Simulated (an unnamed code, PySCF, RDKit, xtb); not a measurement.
# Solving CH2FSn−, step by step, part 2 of 2

Only the formula CH2FSn− is given (charge -1). Aim: find the structure of lowest free energy at 298.15 K, then its properties.

xtb, the unnamed code and PySCF; isolated molecules. The steps go on from the part before.

## 13. Density, orbitals and dipole (PBE0/def2-TZVPD)

The input, input.yaml:

```yaml
crystal:
  periodic: [false, false, false]
  atoms:
    - {symbol: C, position_ang: [0.841466, -0.994385, 0.017327]}
    - {symbol: F, position_ang: [-2.025651, -0.764365, 1.196935]}
    - {symbol: Sn, position_ang: [-0.864746, 0.075878, -0.298054]}
    - {symbol: H, position_ang: [0.971930, -1.765390, 0.792695]}
    - {symbol: H, position_ang: [1.738160, -0.835298, -0.603501]}
basis:
  gaussian: {orbitals: def2-TZVPD}
total_charge: -1
hamiltonian: {xc: pbe0}
output: {forces: true, orbitals: {seedname: orbitals}}
```

The run is started by

```
dft run input.yaml --threads 1 --pin off --max-ram 2610MiB --events-out events.jsonl --progress --plain --runs-dir runs
```

Log, shortened:

```text
Warning: RAYON_NUM_THREADS=1 ignored (pool sized by the plan → 1); use --threads N
Functional definition: PBE0
  name "PBE0"
[...]
961 factors; their error is unknown
[...]
mean field -9616.94532731 eV, -353.4162221789 hartree, gradient 4.8e-5 eV, S^2 0.000000; 0 other end points of the search recorded, 0 dependent functions left out
[...]
reference -9616.94536085 eV, -353.4162234115 hartree; 20, 20 occupied and 131, 131 virtual orbitals, 961 factors
Total energy: -9616.94536085 eV, -353.4162234115 hartree
Atom 0 at     0.841466    -0.994385     0.017327 Å, force     0.034198     0.000681    -0.017812 eV/Å
Atom 1 at    -2.025651    -0.764365     1.196935 Å, force     0.223456     0.207022    -0.337064 eV/Å
Atom 2 at    -0.864746     0.075878    -0.298054 Å, force     0.057249    -0.413467     0.422041 eV/Å
Atom 3 at     0.971930    -1.765390     0.792695 Å, force    -0.058040     0.234729    -0.226978 eV/Å
Atom 4 at     1.738160    -0.835298    -0.603501 Å, force    -0.256862    -0.028965     0.159812 eV/Å
Dipole moment:    -0.056224     0.359621    -0.363927 e Å
```

It took 3.3 s on 1 thread of Intel Xeon 6975P-C (Granite Rapids), shared host.

## 14. Frequencies after a tight-binding relaxation (GFN2-xTB)

The input, start.xyz:

```xyz
5
c576
C      0.841466    -0.994385     0.017327
F     -2.025651    -0.764365     1.196935
Sn    -0.864746     0.075878    -0.298054
H      0.971930    -1.765390     0.792695
H      1.738160    -0.835298    -0.603501
```

The run is started by

```
xtb start.xyz --gfn 2 --ohess tight --chrg -1
```

Log, shortened:

```text
* xtb version 6.7.1
[...]
          :  # basis functions                  20          :
[...]
          :  # electrons                        18          :
[...]
          :  Hamiltonian                  GFN2-xTB          :
[...]
          :  net charge                         -1          :
          :  unpaired electrons                  0          :
[...]
   *** convergence criteria satisfied after 14 iterations ***
[...]
   *** GEOMETRY OPTIMIZATION CONVERGED AFTER 9 ITERATIONS ***
[...]
   *** convergence criteria satisfied after 3 iterations ***
[...]
         ::                     SUMMARY                     ::
         :::::::::::::::::::::::::::::::::::::::::::::::::::::
         :: total energy             -10.185339577117 Eh    ::
         :: gradient norm              0.000058827314 Eh/a0 ::
         :: HOMO-LUMO gap              2.558815422158 eV    ::
         ::.................................................::
         :: SCC energy               -10.228818541343 Eh    ::
         :: -> isotropic ES            0.171303050088 Eh    ::
         :: -> anisotropic ES          0.008427693248 Eh    ::
         :: -> anisotropic XC          0.001288949532 Eh    ::
         :: -> dispersion             -0.002769669075 Eh    ::
         :: repulsion energy           0.043478964225 Eh    ::
         :: add. restraining           0.000000000000 Eh    ::
         :: total charge              -1.000000000000 e     ::
         :::::::::::::::::::::::::::::::::::::::::::::::::::::
[...]
         9        2.0000           -0.0966492              -2.6300 (HOMO)
        10                         -0.0026144              -0.0711 (LUMO)
[...]
     #   Z          covCN         q      C6AA      α(0)
     1   6 C        2.740    -0.262    35.117     9.703
Molecule has the following symmetry elements: (sigma)
It seems to be the Cs point group
     2   9 F        0.636    -0.570    15.900     4.705
     3  50 Sn       1.528     0.021   481.106    47.287
     4   1 H        0.925    -0.083     4.995     3.495
     5   1 H        0.924    -0.106     5.785     3.761
[...]
          | TOTAL ENERGY              -10.185339577117 Eh   |
          | TOTAL ENTHALPY            -10.157147436443 Eh   |
          | TOTAL FREE ENERGY         -10.191555928034 Eh   |
          | GRADIENT NORM               0.000058784720 Eh/α |
[...]
```

## 15. Electronic excitations (TD-B3LYP/def2-SVPD)

An in-house driver calls PySCF's response routines at TD-B3LYP/def2-SVPD; it has no typed input.

Log:

```text
coarse grid: 23456 points
cycle   1  E = -351.6109385153  dE = -2.138e+01  |g| = 2.701e+00  |ddm| = 9.373e+00
cycle   2  E = -331.0532705955  dE =  2.056e+01  |g| = 9.549e+00  |ddm| = 1.046e+02
cycle   3  E = -353.2288209516  dE = -2.218e+01  |g| = 8.723e-01  |ddm| = 1.044e+02
cycle   4  E = -353.1570176026  dE =  7.180e-02  |g| = 9.010e-01  |ddm| = 2.004e+00
cycle   5  E = -353.4496621661  dE = -2.926e-01  |g| = 2.310e-01  |ddm| = 1.449e+00
cycle   6  E = -353.4699154221  dE = -2.025e-02  |g| = 6.931e-02  |ddm| = 3.310e-01
cycle   7  E = -353.4705256461  dE = -6.102e-04  |g| = 3.374e-02  |ddm| = 5.891e-02
cycle   8  E = -353.4707455756  dE = -2.199e-04  |g| = 3.845e-03  |ddm| = 3.003e-02
cycle   9  E = -353.4707498877  dE = -4.312e-06  |g| = 8.810e-04  |ddm| = 6.735e-03
final grid: 47600 points
cycle  10  E = -353.4707973045  dE =  2.734e-08  |g| = 1.261e-03  |ddm| = 3.946e-03
cycle  11  E = -353.4707958897  dE =  1.415e-06  |g| = 2.627e-03  |ddm| = 3.807e-03
cycle  12  E = -353.4707977042  dE = -1.815e-06  |g| = 4.039e-04  |ddm| = 2.690e-03
cycle  13  E = -353.4707977548  dE = -5.053e-08  |g| = 1.720e-04  |ddm| = 6.202e-04
cycle  14  E = -353.4707977622  dE = -7.445e-09  |g| = 4.628e-06  |ddm| = 1.506e-04
cycle  15  E = -353.4707977622  dE = -3.524e-12  |g| = 1.783e-06  |ddm| = 1.191e-05
converged SCF energy = -353.4707977622

Static polarisability (au): isotropic 83.084, principal 71.177 71.348 106.728

Singlet excitations
state   eV       nm        f      main configurations
  1   3.4428    360.1   0.00391   H->L+1 0.99
  2   3.7729    328.6   0.10514   H->L 0.91
  3   3.8830    319.3   0.03239   H->L+2 0.75, H-1->L 0.18
  4   3.9590    313.2   0.07674   H-1->L 0.72, H->L+2 0.23
  5   4.1657    297.6   0.04889   H->L+3 0.90
  6   4.6948    264.1   0.11127   H-1->L+1 0.94
  7   4.9726    249.3   0.09408   H-1->L+2 0.98
  8   5.3711    230.8   0.49114   H-1->L+3 0.93

Triplet excitations (Tamm-Dancoff, eV): 1.8735 3.0938 3.2567
```

The roots found:

```tsv
excited state	energy (eV)	strength
1	3.443	0.0039
2	3.773	0.1051
3	3.883	0.0324
4	3.959	0.0767
5	4.166	0.0489
6	4.695	0.1113
7	4.973	0.0941
8	5.371	0.4911
```

## 16. One electron fewer at the same geometry (PBE0/def2-TZVPD)

input.yaml: that of step 13 with these lines changed.

```diff
@@ -10,4 +10,3 @@
   gaussian: {orbitals: def2-TZVPD}
-total_charge: -1
-hamiltonian: {xc: pbe0}
-output: {forces: true, orbitals: {seedname: orbitals}}
+hamiltonian: {xc: {name: PBE0}}
+magnetization: {spin_polarized: true, initial_magnetization: 1}
```

The run is started by

```
dft run input.yaml --threads 1 --pin off --max-ram 2610MiB --events-out events.jsonl --progress --plain --runs-dir runs
```

Log:

```text
Warning: RAYON_NUM_THREADS=1 ignored (pool sized by the plan → 1); use --threads N
[... 2 set-up lines as earlier in the session ...]
  parameter a = 0.25
  parameter kappa = 0.804
  parameter beta = 0.06672455060314922
  exchange = (1 - a)*pbe_x(kappa = kappa, mu = beta*pi^2/3) + a*exact_x
  correlation = pbe_c(beta = beta)
961 factors; their error is unknown
mean field evaluation 1: about -9599.4167 eV, gradient 5.3e1 eV
mean field evaluation 2: about -9531.9253 eV, gradient 1.1e2 eV
mean field evaluation 4: about -9613.4105 eV, gradient 4.4e0 eV
mean field evaluation 8: about -9613.4872 eV, gradient 1.3e-1 eV
mean field evaluation 16: about -9614.4283 eV, gradient 5.7e0 eV
mean field -9614.82553071 eV, -353.3383210908 hartree, gradient 2.7e-5 eV, S^2 0.754488; 2 other end points of the search recorded, 0 dependent functions left out
reference -9614.82556665 eV, -353.3383224115 hartree; 20, 19 occupied and 131, 132 virtual orbitals, 961 factors
Total energy: -9614.82556665 eV, -353.3383224115 hartree
```

Run time: 7.8 s. Hardware: 1 thread of Intel Xeon 6975P-C (Granite Rapids), shared host.

Difference from the parent: 2.12 eV.

## 17. The triplet at the same geometry (PBE0/def2-TZVPD)

The input, input.yaml:

```yaml
crystal:
  periodic: [false, false, false]
  atoms:
    - symbol: C
      position_ang: [0.841466, -0.994385, 0.017327]
    - symbol: F
      position_ang: [-2.025651, -0.764365, 1.196935]
    - symbol: Sn
      position_ang: [-0.864746, 0.075878, -0.298054]
    - symbol: H
      position_ang: [0.971930, -1.765390, 0.792695]
    - symbol: H
      position_ang: [1.738160, -0.835298, -0.603501]
basis:
  gaussian: {orbitals: def2-TZVPD}
magnetization: {spin_polarized: true, initial_magnetization: 2}
hamiltonian: {xc: {name: PBE0}}
total_charge: -1
```

The run is started by

```
dft run input.yaml --threads 1 --pin off --max-ram 2610MiB --events-out events.jsonl --progress --plain --runs-dir runs
```

Log, shortened:

```text
Warning: RAYON_NUM_THREADS=1 ignored (pool sized by the plan → 1); use --threads N
[... 7 set-up lines as earlier in the session ...]
961 factors; their error is unknown
mean field evaluation 1: about -9601.8916 eV, gradient 5.0e1 eV
mean field evaluation 2: about -9559.4617 eV, gradient 1.0e2 eV
mean field evaluation 4: about -9614.5188 eV, gradient 1.1e1 eV
mean field evaluation 8: about -9615.1540 eV, gradient 9.4e-2 eV
mean field evaluation 16: about -9615.2336 eV, gradient 6.0e-4 eV
mean field -9615.23362322 eV, -353.3533182139 hartree, gradient 4.2e-5 eV, S^2 2.011188; 4 other end points of the search recorded, 0 dependent functions left out
reference -9615.23365733 eV, -353.3533194675 hartree; 21, 19 occupied and 130, 132 virtual orbitals, 961 factors
Total energy: -9615.23365733 eV, -353.3533194675 hartree
```

Run time: 6.6 s. Hardware: 1 thread of Intel Xeon 6975P-C (Granite Rapids), shared host.

It lies 1.71 eV above the singlet.

## 18. Stability of the closed-shell solution (PBE0/def2-SVP)

The input, geometry.xyz:

```xyz
5
CH2FSn
C      0.841466    -0.994385     0.017327
F     -2.025651    -0.764365     1.196935
Sn    -0.864746     0.075878    -0.298054
H      0.971930    -1.765390     0.792695
H      1.738160    -0.835298    -0.603501
```

The input, job.py:

```python
# [CH2]=[Sn-][F]
from pyscf import gto, dft

system = gto.M(
    atom='geometry.xyz',
    max_memory=1860,
    charge=-1,
    verbose=3,
    basis='def2-svp',
    ecp={'Sn': 'def2-svp'},
)

ks = dft.RKS(system)
ks.xc = 'pbe0'
ks = ks.density_fit(auxbasis='def2-universal-jkfit')
ks.max_cycle = 100
ks.grids.level = 3
ks.kernel()
if not ks.converged:
    ks = ks.newton().run(ks.mo_coeff, ks.mo_occ)

e_final = ks.e_tot
print('Final energy', e_final)
mo_i, mo_e, stable_i, stable_e = ks.stability(internal=True, external=True, return_status=True)
print('stable: internal', stable_i, 'external', stable_e)
```

The run is started by

```
OMP_NUM_THREADS=1 python job.py
```

Log:

```text
converged SCF energy = -353.217187335474
Final energy -353.21718733547385
<class 'pyscf.df.df_jk.DFRKS'> wavefunction is stable in the internal stability analysis
<class 'pyscf.df.df_jk.DFRKS'> wavefunction is stable in the real -> complex stability analysis
<class 'pyscf.df.df_jk.DFRKS'> wavefunction is stable in the RHF/RKS -> UHF/UKS stability analysis
stable: internal True external True
```

## 19. What came out

This closing draws on all 2 parts.

| quantity | value |
| --- | --- |
| lowest structure found | [CH2]=[Sn-][F], singlet, Cs |
| next finalist | [CH2][Sn][F] ‡, triplet, 31.5 kcal/mol higher in G |
| share at equilibrium, among the finalists | 100.0 % |
| funnel | 14 starts, 5 minima at GFN2-xTB, 6 screening runs, 3 relaxed, 3 ranked |
| harmonic wavenumbers, lowest and highest (r2SCAN-D4/def2-SVPD) | 171 and 3143 cm⁻¹ |
| rotational constants, same geometry | 0.3501, 0.1978, 0.1264 cm⁻¹ |
| HOMO energy (PBE0/def2-TZVPD) | -0.52 eV |
| LUMO energy (PBE0/def2-TZVPD) | 3.49 eV |
| HOMO–LUMO gap (to an unbound level, set by the basis) (PBE0/def2-TZVPD) | 4.01 eV |
| lowest excitation (TD-B3LYP/def2-SVPD) | 3.44 eV (f = 0.004) |
| strongest of the states computed, same level | 5.37 eV (f = 0.491) |
| lowest triplet excitation, same level, Tamm-Dancoff | 1.87 eV |
| vertical detachment energy | 2.12 eV |
| vertical triplet less singlet | +1.71 eV |

**Reading.** The search ends on `[CH2]=[Sn-][F]`. Among the finalists first place is clear (31.5 kcal/mol); structures outside the list aren't covered. r2SCAN-D4/def2-SVPD, r2SCAN-D4/def2-SVPD, relaxed, HF/def2-SVPD and MP2/def2-SVPD already put its bonding pattern lowest among the structures in one piece. Spin-orbit coupling, which matters for elements this heavy, is left out. In an anion, excitations above the detachment energy lie in the continuum and hang on the basis, so they needn't be bound states. Lowest found is not proven lowest: the search is finite, and each finalist counts with one conformer.

‡ marks the bonded skeleton alone, with all bonds drawn single: no Lewis structure was assigned that passes a check against the bond lengths.
